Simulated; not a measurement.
# Ta2Ni: one candidate of a structure search

Aim: relax a trial structure of Ta2Ni and see where it ends.

Computed with an electronic-structure code (DFT PBE, scalar-relativistic, plane waves, PAW, unless a step's input says otherwise).

### 1 The starting structure

Symmetry: Pmn2_1, No. 31, orthorhombic system. Conventional cell: a = 4.575 Å, b = 6.332 Å, c = 3.154 Å, α = 90.00°, β = 90.00°, γ = 90.00°. Ta (site symmetry 1) has 3 Ta at 1.92 to 2.15 Å and 1 Ni at 1.97 Å as nearest neighbours. Around Ni (site symmetry m) lie 2 Ta at 1.97 Å.

As a file:

```cif
data_structure
_symmetry_space_group_name_H-M 'P 1'
_symmetry_Int_Tables_number 1
_cell_length_a 4.5747
_cell_length_b 6.3323
_cell_length_c 3.1540
_cell_angle_alpha 90.000
_cell_angle_beta 90.000
_cell_angle_gamma 90.000
_cell_volume 91.37
loop_
_atom_site_label
_atom_site_type_symbol
_atom_site_fract_x
_atom_site_fract_y
_atom_site_fract_z
_atom_site_occupancy
Ta1 Ta 0.26488 0.08568 0.12734 1
Ta2 Ta 0.23512 0.91432 0.62734 1
Ta3 Ta 0.76488 0.91432 0.62734 1
Ta4 Ta 0.73512 0.08568 0.12734 1
Ni1 Ni 0.00000 0.68471 0.37883 1
Ni2 Ni 0.50000 0.31529 0.87883 1
```

Recipe of the guess: random cell by space group and Wyckoff sites (Pmn2_1, No. 31). Lengths come from tabulated atomic sizes and are only a guess.

### 2 A first look at the guess

input.yaml

```yaml
crystal:
  lattice:
    - [4.57466494, 0.0, 0.0]
    - [0.0, 6.33233097, 0.0]
    - [0.0, 0.0, 3.15397907]
  atoms:
    - { symbol: Ta, position: [0.26487583, 0.08567836, 0.12734129] }
    - { symbol: Ta, position: [0.23512417, 0.91432164, 0.62734129] }
    - { symbol: Ta, position: [0.76487583, 0.91432164, 0.62734129] }
    - { symbol: Ta, position: [0.73512417, 0.08567836, 0.12734129] }
    - { symbol: Ni, position: [0.0, 0.68470694, 0.37882889], spin: 2.0 }
    - { symbol: Ni, position: [0.5, 0.31529306, 0.87882889], spin: 2.0 }
basis:
  ecutwfc: 420
kpoints:
  mp_grid: { grid: [4, 4, 6] }
hamiltonian:
  xc: pbe
scf:
  occupations: { method: gaussian, width: 0.1 }
  lower_state_search: "off"
output:
  forces: true
  stress: true
  eigenvalues: true
  populations: true
magnetization:
  spin_polarized: true
```

Command:

```console
$ dft run input.yaml --threads 4 --pin off --max-ram 8192MiB --backend cpu --events-out ev --progress --plain --runs-dir out
```

Standard output, cut to the lines that bear on the results:

```text
[...]
SCF converged after 15 iterations
Magnetization: -0.0000 μB (44.0000 up, 44.0000 down)
Absolute magnetization: 0.0000 μB (∫|ρ↑−ρ↓|, with the PAW one-centre terms)
Spin contamination: 0.0000 ħ² per cell (⟨S²⟩ above its minimum at these occupations)
Per-site moments (μB) at R_I (Å): [(-2.3953934367923094e-7, 0.7916169553890936), (-2.395393439035943e-7, 0.7916169553890936), (-2.3953934397742513e-7, 0.7916169553890936), (-2.3953934368171423e-7, 0.7916169553890936), (8.315927911156951e-7, 0.8130958135552201), (8.315927913752747e-7, [...]
Free energy (F): -51363.900235 eV
[...]
E sigma→0 (E₀):  -51363.891342 eV
Entropy (-TS):   -0.017785 eV (-2.964 meV/atom)
[...]
  atom   4  Ta     7.33747943    19.47408110     3.75946301
  atom   5  Ni    -0.00000000   -14.67487121    -7.51891304
  atom   6  Ni     0.00000000    14.67487121    -7.51891304
[...]
--- Stress (GPa, compression-positive) ---
      178.236738       0.000000       0.000000
        0.000000     167.691679       0.000000
        0.000000       0.000000     243.109268
  P = ⅓ Tr σ = 196.3459 GPa (1963.459 kbar)
--- Band table (eV; the first three rows and the last of 72) ---
[...]
--- Löwdin populations: 6 sites ---
  site symbol       q [e]    m [muB]
     0     Ta     13.0609    -0.0000
     1     Ta     13.0609    -0.0000
     2     Ta     13.0609    -0.0000
     3     Ta     13.0609    -0.0000
     4     Ni     17.6420     0.0000
     5     Ni     17.6420     0.0000
  spilling = 0.005367 (of n_electrons = 88.000000)
```

Wall time 11 s (4 threads of Intel Xeon Platinum 8488C (Sapphire Rapids), shared host); peak memory 0.64 GiB.

Per atom:

| atom | Löwdin electrons |
| --- | --- |
| Ta1 | 13.06 |
| Ta2 | 13.06 |
| Ta3 | 13.06 |
| Ta4 | 13.06 |
| Ni5 | 17.64 |
| Ni6 | 17.64 |

The Löwdin counts miss 0.47 of the 88 electrons, which the atomic orbitals do not span, so they are no charges.

The probe gives pressure 196.3 GPa, largest force 21.15 eV/Å, gap on this mesh none (metal). A guess like this is first relaxed loosely on the coarse mesh.

[end of part 1 of 4]
